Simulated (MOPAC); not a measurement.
# Si2H5O2F (SMILES O[SiH2][SiH](O)F): PM3

Aim: the adiabatic ionisation energy of Si2H5O2F at PM3, from 2 runs. 

Program for the calculation: MOPAC 23.2.5.

**1. The molecule**

Si2H5O2F has 10 atoms, charge 0, and is taken as a singlet. As SMILES, `O[SiH2][SiH](O)F`. All atoms were displaced at random from a relaxed shape. The run starts from this shape.

Bond lengths: O1–Si2 1.663 Å, Si2–Si3 2.366 Å, Si3–O4 1.624 Å, Si3–F5 1.600 Å, O1–H6 0.950 Å, Si2–H7 1.477 Å, Si2–H8 1.503 Å, Si3–H9 1.483 Å, O4–H10 0.930 Å. Some angles: O1–Si2–Si3 99.7°, Si2–Si3–O4 105.3°, Si2–Si3–F5 108.9°, O4–Si3–F5 110.0°, O1–Si2–H7 111.9°, O1–Si2–H8 110.8°, Si3–Si2–H7 113.7°, Si3–Si2–H8 113.0°, Si2–O1–H6 118.4°, Si2–Si3–H9 117.0°.

**2. A geometry optimisation at PM3**

calc.mop reads:

```
PM3 DISP EF CYCLES=300 GRADIENTS BONDS GNORM=0.02 AUX(PRECISION=9) THREADS=1
FH5O2Si2
O[SiH2][SiH](O)F
O     -1.531067     0.507284    -0.744100
Si    -0.940866    -0.227562     0.626203
Si     1.373798    -0.175375     0.139063
O      1.468932     0.077066    -1.462008
F      2.041565     1.047725     0.925692
H     -2.467110     0.657435    -0.809230
H     -1.480814    -1.591596     0.795402
H     -1.301361     0.562905     1.852521
H      2.163096    -1.379584     0.495431
H      0.731693     0.462300    -1.876852
```

Run with:

```bash
$ mopac calc.mop
```

calc.out:

```text
MOPAC v23.2.5
PM3 CALCULATION RESULTS

 *  PM3        - The PM3 Hamiltonian to be used
 *  EF         - USE EF ROUTINE FOR MINIMUM SEARCH
 *  THREADS=1  - MULTI-THREADING NOT USED
 *  CYCLES=    - DO A MAXIMUM OF 300 STEPS
 *  GNORM      - EXIT WHEN GRADIENT NORM DROPS BELOW 0.020
 *  AUX        - OUTPUT AUXILIARY INFORMATION
 *  GRADIENTS  - ALL GRADIENTS TO BE PRINTED
 *  DISP       - PRINT DISPERSION AND HYDROGEN BOND ENERGIES
 *  BONDS      - FINAL BOND-ORDER MATRIX TO BE PRINTED
PM3 DISP EF CYCLES=300 GRADIENTS BONDS GNORM=0.02 AUX(PRECISION=9) THREADS=1
 FH5O2Si2
 O[SiH2][SiH](O)F
   ATOM   CHEMICAL          X               Y               Z
  NUMBER   SYMBOL      (ANGSTROMS)     (ANGSTROMS)     (ANGSTROMS)

     1       O         -1.53106700  *   0.50728400  *  -0.74410000  *
     2      Si         -0.94086600  *  -0.22756200  *   0.62620300  *
     3      Si          1.37379800  *  -0.17537500  *   0.13906300  *
     4       O          1.46893200  *   0.07706600  *  -1.46200800  *
     5       F          2.04156500  *   1.04772500  *   0.92569200  *
     6       H         -2.46711000  *   0.65743500  *  -0.80923000  *
     7       H         -1.48081400  *  -1.59159600  *   0.79540200  *
     8       H         -1.30136100  *   0.56290500  *   1.85252100  *
     9       H          2.16309600  *  -1.37958400  *   0.49543100  *
    10       H          0.73169300  *   0.46230000  *  -1.87685200  *

          CARTESIAN COORDINATES

    NO.       ATOM           X           Y           Z

     1         O         -1.5311      0.5073     -0.7441
     2        Si         -0.9409     -0.2276      0.6262
     3        Si          1.3738     -0.1754      0.1391
     4         O          1.4689      0.0771     -1.4620
     5         F          2.0416      1.0477      0.9257
     6         H         -2.4671      0.6574     -0.8092
     7         H         -1.4808     -1.5916      0.7954
     8         H         -1.3014      0.5629      1.8525
     9         H          2.1631     -1.3796      0.4954
    10         H          0.7317      0.4623     -1.8769

           Empirical Formula: H5 O2 Si2 F  =    10 atoms

      MOLECULAR POINT GROUP   :   C1

      RHF CALCULATION, NO. OF DOUBLY OCCUPIED LEVELS = 16

          Geometry optimization using EF

          DIAGONAL MATRIX USED AS START HESSIAN

 CYCLE:     1 TIME:   0.000 TIME LEFT:  2.00D  GRAD.:    92.101 HEAT: -222.3718
 CYCLE:     2 TIME:   0.000 TIME LEFT:  2.00D  GRAD.:    84.628 HEAT: -223.8729
 CYCLE:     3 TIME:   0.008 TIME LEFT:  2.00D  GRAD.:    96.892 HEAT: -223.8911
 CYCLE:     4 TIME:   0.000 TIME LEFT:  2.00D  GRAD.:    43.176 HEAT: -226.0581
 CYCLE:     5 TIME:   0.000 TIME LEFT:  2.00D  GRAD.:    25.676 HEAT: -226.4405
 CYCLE:     6 TIME:   0.008 TIME LEFT:  2.00D  GRAD.:    22.112 HEAT: -226.6644
 CYCLE:     7 TIME:   0.000 TIME LEFT:  2.00D  GRAD.:    22.814 HEAT: -226.8334
 CYCLE:     8 TIME:   0.000 TIME LEFT:  2.00D  GRAD.:    11.235 HEAT: -227.0355
 CYCLE:     9 TIME:   0.000 TIME LEFT:  2.00D  GRAD.:    17.368 HEAT: -227.1504
 CYCLE:    10 TIME:   0.000 TIME LEFT:  2.00D  GRAD.:    12.125 HEAT: -227.2899
[... 95 lines of further cycles ...]
 CYCLE:   106 TIME:   0.008 TIME LEFT:  2.00D  GRAD.:     0.031 HEAT: -229.6466
 CYCLE:   107 TIME:   0.000 TIME LEFT:  2.00D  GRAD.:     0.115 HEAT: -229.6466
 CYCLE:   108 TIME:   0.000 TIME LEFT:  2.00D  GRAD.:     0.115 HEAT: -229.6466
 CYCLE:   109 TIME:   0.000 TIME LEFT:  2.00D  GRAD.:     0.067 HEAT: -229.6466
 CYCLE:   110 TIME:   0.008 TIME LEFT:  2.00D  GRAD.:     0.175 HEAT: -229.6466
 CYCLE:   111 TIME:   0.000 TIME LEFT:  2.00D  GRAD.:     0.030 HEAT: -229.6466
 CYCLE:   112 TIME:   0.000 TIME LEFT:  2.00D  GRAD.:     0.106 HEAT: -229.6466
 CYCLE:   113 TIME:   0.000 TIME LEFT:  2.00D  GRAD.:     0.023 HEAT: -229.6466
 CYCLE:   114 TIME:   0.000 TIME LEFT:  2.00D  GRAD.:     0.343 HEAT: -229.6466
 CYCLE:   115 TIME:   0.008 TIME LEFT:  2.00D  GRAD.:     0.087 HEAT: -229.6466

 HEAT OF FORMATION IS ESSENTIALLY STATIONARY

 -------------------------------------------------------------------------------
 PM3 DISP EF CYCLES=300 GRADIENTS BONDS GNORM=0.02 AUX(PRECISION=9) THREADS=1
 FH5O2Si2
 O[SiH2][SiH](O)F

     GEOMETRY OPTIMISED USING EIGENVECTOR FOLLOWING (EF).
     SCF FIELD WAS ACHIEVED

                              PM3 CALCULATION

          FINAL HEAT OF FORMATION =       -229.64664 KCAL/MOL =    -960.84156 KJ/MOL

          TOTAL ENERGY            =     -28912.96626 KCAL/MOL = ELECTRONIC ENERGY + CORE-CORE REPULSION
          ENERGY OF ATOMS         =      28683.31961 KCAL/MOL
                              SUM =       -229.64664 KCAL/MOL
          DISPERSION ENERGY       =          0.00000 KCAL/MOL
                              SUM =       -229.64664 KCAL/MOL = FINAL HEAT OF FORMATION

          TOTAL ENERGY            =      -1253.78488 EV
          ELECTRONIC ENERGY       =      -3200.11459 EV
          CORE-CORE REPULSION     =       1946.32971 EV
          COSMO AREA              =        137.54 SQUARE ANGSTROMS
          COSMO VOLUME            =        130.94 CUBIC ANGSTROMS

          GRADIENT NORM           =          0.08665          =       0.02740 PER ATOM
          IONIZATION POTENTIAL    =          8.716374 EV
          HOMO LUMO ENERGIES (EV) =         -8.716 -1.030
          NO. OF FILLED LEVELS    =         16
          MOLECULAR WEIGHT        =        112.2077         POINT GROUP:  C1

          MOLECULAR DIMENSIONS (Angstroms)

            Atom       Atom       Distance
            H     9    H     6     5.39010
            H    10    H     8     4.78760
            H     7    F     5     3.88213

          SCF CALCULATIONS        =        121

          WALL-CLOCK TIME         =      0.227 SECONDS
          COMPUTATION TIME        =      0.231 SECONDS

       FINAL  POINT  AND  DERIVATIVES

   PARAMETER     ATOM    TYPE            VALUE        GRADIENT
      1          1  O    CARTESIAN X    -1.900645      0.057904  KCAL/ANGSTROM
      2          1  O    CARTESIAN Y     0.802338      0.002919  KCAL/ANGSTROM
      3          1  O    CARTESIAN Z    -0.416800     -0.013486  KCAL/ANGSTROM
      4          2 Si    CARTESIAN X    -1.037204      0.002087  KCAL/ANGSTROM
      5          2 Si    CARTESIAN Y    -0.331546     -0.003916  KCAL/ANGSTROM
      6          2 Si    CARTESIAN Z     0.507799      0.001713  KCAL/ANGSTROM
      7          3 Si    CARTESIAN X     1.393670      0.000864  KCAL/ANGSTROM
      8          3 Si    CARTESIAN Y    -0.112153      0.004751  KCAL/ANGSTROM
      9          3 Si    CARTESIAN Z     0.156898      0.002006  KCAL/ANGSTROM
     10          4  O    CARTESIAN X     1.921508     -0.002267  KCAL/ANGSTROM
     11          4  O    CARTESIAN Y    -0.247865      0.006812  KCAL/ANGSTROM
     12          4  O    CARTESIAN Z    -1.439878     -0.006953  KCAL/ANGSTROM
     13          5  F    CARTESIAN X     1.967035      0.000567  KCAL/ANGSTROM
     14          5  F    CARTESIAN Y     1.287254     -0.001084  KCAL/ANGSTROM
     15          5  F    CARTESIAN Z     0.672654      0.000467  KCAL/ANGSTROM
     16          6  H    CARTESIAN X    -2.837793     -0.059901  KCAL/ANGSTROM
     17          6  H    CARTESIAN Y     0.814858     -0.005614  KCAL/ANGSTROM
     18          6  H    CARTESIAN Z    -0.298378      0.007071  KCAL/ANGSTROM
     19          7  H    CARTESIAN X    -1.389658      0.000941  KCAL/ANGSTROM
     20          7  H    CARTESIAN Y    -1.741309     -0.000428  KCAL/ANGSTROM
     21          7  H    CARTESIAN Z     0.135722      0.003383  KCAL/ANGSTROM
     22          8  H    CARTESIAN X    -1.300479     -0.001570  KCAL/ANGSTROM
     23          8  H    CARTESIAN Y    -0.191321      0.002304  KCAL/ANGSTROM
     24          8  H    CARTESIAN Z     1.977610     -0.000463  KCAL/ANGSTROM
     25          9  H    CARTESIAN X     1.981435     -0.001381  KCAL/ANGSTROM
     26          9  H    CARTESIAN Y    -1.257408      0.001832  KCAL/ANGSTROM
     27          9  H    CARTESIAN Z     0.940155     -0.000942  KCAL/ANGSTROM
     28         10  H    CARTESIAN X     1.588546      0.002757  KCAL/ANGSTROM
     29         10  H    CARTESIAN Y     0.380915     -0.007576  KCAL/ANGSTROM
     30         10  H    CARTESIAN Z    -2.060567      0.007205  KCAL/ANGSTROM

   ATOM   CHEMICAL          X               Y               Z
  NUMBER   SYMBOL      (ANGSTROMS)     (ANGSTROMS)     (ANGSTROMS)

     1       O         -1.90064530  *   0.80233771  *  -0.41680015  *
     2      Si         -1.03720444  *  -0.33154620  *   0.50779869  *
     3      Si          1.39367018  *  -0.11215343  *   0.15689783  *
     4       O          1.92150773  *  -0.24786529  *  -1.43987849  *
     5       F          1.96703497  *   1.28725409  *   0.67265382  *
     6       H         -2.83779286  *   0.81485797  *  -0.29837828  *
     7       H         -1.38965778  *  -1.74130861  *   0.13572206  *
     8       H         -1.30047930  *  -0.19132096  *   1.97761037  *
     9       H          1.98143526  *  -1.25740787  *   0.94015471  *
    10       H          1.58854580  *   0.38091518  *  -2.06056650  *

                             CARTESIAN COORDINATES

   1    O       -1.900645302     0.802337713    -0.416800146
   2   Si       -1.037204440    -0.331546201     0.507798692
   3   Si        1.393670183    -0.112153429     0.156897827
   4    O        1.921507735    -0.247865292    -1.439878489
   5    F        1.967034968     1.287254086     0.672653817
   6    H       -2.837792859     0.814857971    -0.298378284
   7    H       -1.389657782    -1.741308608     0.135722062
   8    H       -1.300479301    -0.191320961     1.977610370
   9    H        1.981435261    -1.257407866     0.940154707
  10    H        1.588545799     0.380915177    -2.060566501

           Empirical Formula: H5 O2 Si2 F  =    10 atoms

      MOLECULAR POINT GROUP   :   C1

                  EIGENVALUES
 -35.68363 -35.58755 -21.20746 -17.38386 -16.99759 -16.30163 -16.06572 -15.65937
 -15.33395 -13.55547 -13.15633 -12.61359 -11.91218 -11.45699 -10.29125  -8.71637
  -1.03026   1.17930   1.39499   1.58341   1.82490   2.38739   2.53850   5.47378
   5.54057

              NET ATOMIC CHARGES AND DIPOLE CONTRIBUTIONS

  ATOM NO.   TYPE          CHARGE      No. of ELECS.   s-Pop       p-Pop
    1          O          -0.489578        6.4896     1.76039     4.72919
    2         Si           0.485818        3.5142     0.99987     2.51431
    3         Si           0.785645        3.2144     0.95642     2.25793
    4          O          -0.491669        6.4917     1.75738     4.73429
    5          F          -0.287899        7.2879     1.60377     5.68413
    6          H           0.195722        0.8043     0.80428
    7          H          -0.142546        1.1425     1.14255
    8          H          -0.144665        1.1447     1.14466
    9          H          -0.116028        1.1160     1.11603
   10          H           0.205200        0.7948     0.79480
 DIPOLE           X         Y         Z       TOTAL
 POINT-CHG.    -0.301    -1.111     0.925     1.477
 HYBRID        -1.330     0.474    -0.342     1.453
 SUM           -1.631    -0.637     0.583     1.845

          ATOMIC ORBITAL ELECTRON POPULATIONS

     Atom    s        px        py        pz
    1  O   1.76039   1.25245   1.71207   1.76467
    2 Si   0.99987   0.94194   0.77158   0.80079
    3 Si   0.95642   0.84694   0.74439   0.66660
    4  O   1.75738   1.76106   1.63332   1.33991
    5  F   1.60377   1.93231   1.81066   1.94116
    6  H   0.80428
    7  H   1.14255
    8  H   1.14466
    9  H   1.11603
   10  H   0.79480

          BONDING CONTRIBUTION OF EACH M.O.

  0.9762  0.9684  1.6293  1.4883  1.5128  0.8087  0.4571  0.7577  1.0574  1.0651
  0.9615  1.0017  0.5035  1.4339  1.0970  1.6463 -2.2065 -1.9887 -1.7900 -1.8307
 -1.9338 -1.9165 -1.8798 -1.9135 -1.9056

            (VALENCIES)   BOND ORDERS

     1  O     (1.943)     2 Si 0.943     6  H 0.942     7  H 0.024     8  H 0.023

     2 Si     (3.815)     7  H 0.944     8  H 0.944     1  O 0.943     3 Si 0.901     4  O 0.041     5  F 0.026
                          9  H 0.011

     3 Si     (3.736)     4  O 0.939     9  H 0.938     5  F 0.923     2 Si 0.901     6  H 0.015

     4  O     (1.981)     3 Si 0.939    10  H 0.939     5  F 0.052     2 Si 0.041

     5  F     (1.025)     3 Si 0.923     4  O 0.052     2 Si 0.026     9  H 0.016

     6  H     (0.962)     1  O 0.942     3 Si 0.015

     7  H     (0.980)     2 Si 0.944     1  O 0.024

     8  H     (0.979)     2 Si 0.944     1  O 0.023

     9  H     (0.987)     3 Si 0.938     5  F 0.016    10  H 0.013     2 Si 0.011

    10  H     (0.958)     4  O 0.939     9  H 0.013

 *                    *
 * JOB ENDED NORMALLY *
 *                    *

 TOTAL JOB TIME:             0.23 SECONDS

 == MOPAC DONE ==
```

It took 0.26 s on 1 thread of Arm Neoverse N1, shared host.

Steps, from the record of the run:

```
step  energy from the first frame kept (eV)  largest force (eV/Å)
   0                                 0.0000                2.3099
   5                                -0.1861                0.4949
  10                                -0.2186                0.1910
  15                                -0.2535                0.1630
  20                                -0.2854                0.1661
  25                                -0.2970                0.0583
  30                                -0.3013                0.0652
  35                                -0.3043                0.0500
  40                                -0.3069                0.0312
  45                                -0.3077                0.0615
  50                                -0.3098                0.1500
  55                                -0.3120                0.0251
  60                                -0.3131                0.0482
  65                                -0.3140                0.0245
  70                                -0.3148                0.0274
  75                                -0.3151                0.0142
  80                                -0.3152                0.0129
  85                                -0.3153                0.0230
  90                                -0.3155                0.0100
  95                                -0.3155                0.0055
 100                                -0.3154                0.0672
 105                                -0.3155                0.0010
 110                                -0.3155                0.0009
 114                                -0.3155                0.0026
```

After the run. Bond lengths: O1–Si2 1.699 Å, Si2–Si3 2.466 Å, Si3–O4 1.687 Å, Si3–F5 1.598 Å, O1–H6 0.945 Å, Si2–H7 1.500 Å, Si2–H8 1.500 Å, Si3–H9 1.507 Å, O4–H10 0.944 Å. Some angles: O1–Si2–Si3 111.4°, Si2–Si3–O4 115.8°, Si2–Si3–F5 112.7°, O4–Si3–F5 105.3°, O1–Si2–H7 111.9°, O1–Si2–H8 112.4°, Si3–Si2–H7 106.3°, Si3–Si2–H8 107.7°, Si2–O1–H6 116.4°, Si2–Si3–H9 104.1°.

(Part 1 of 2 ends here.)
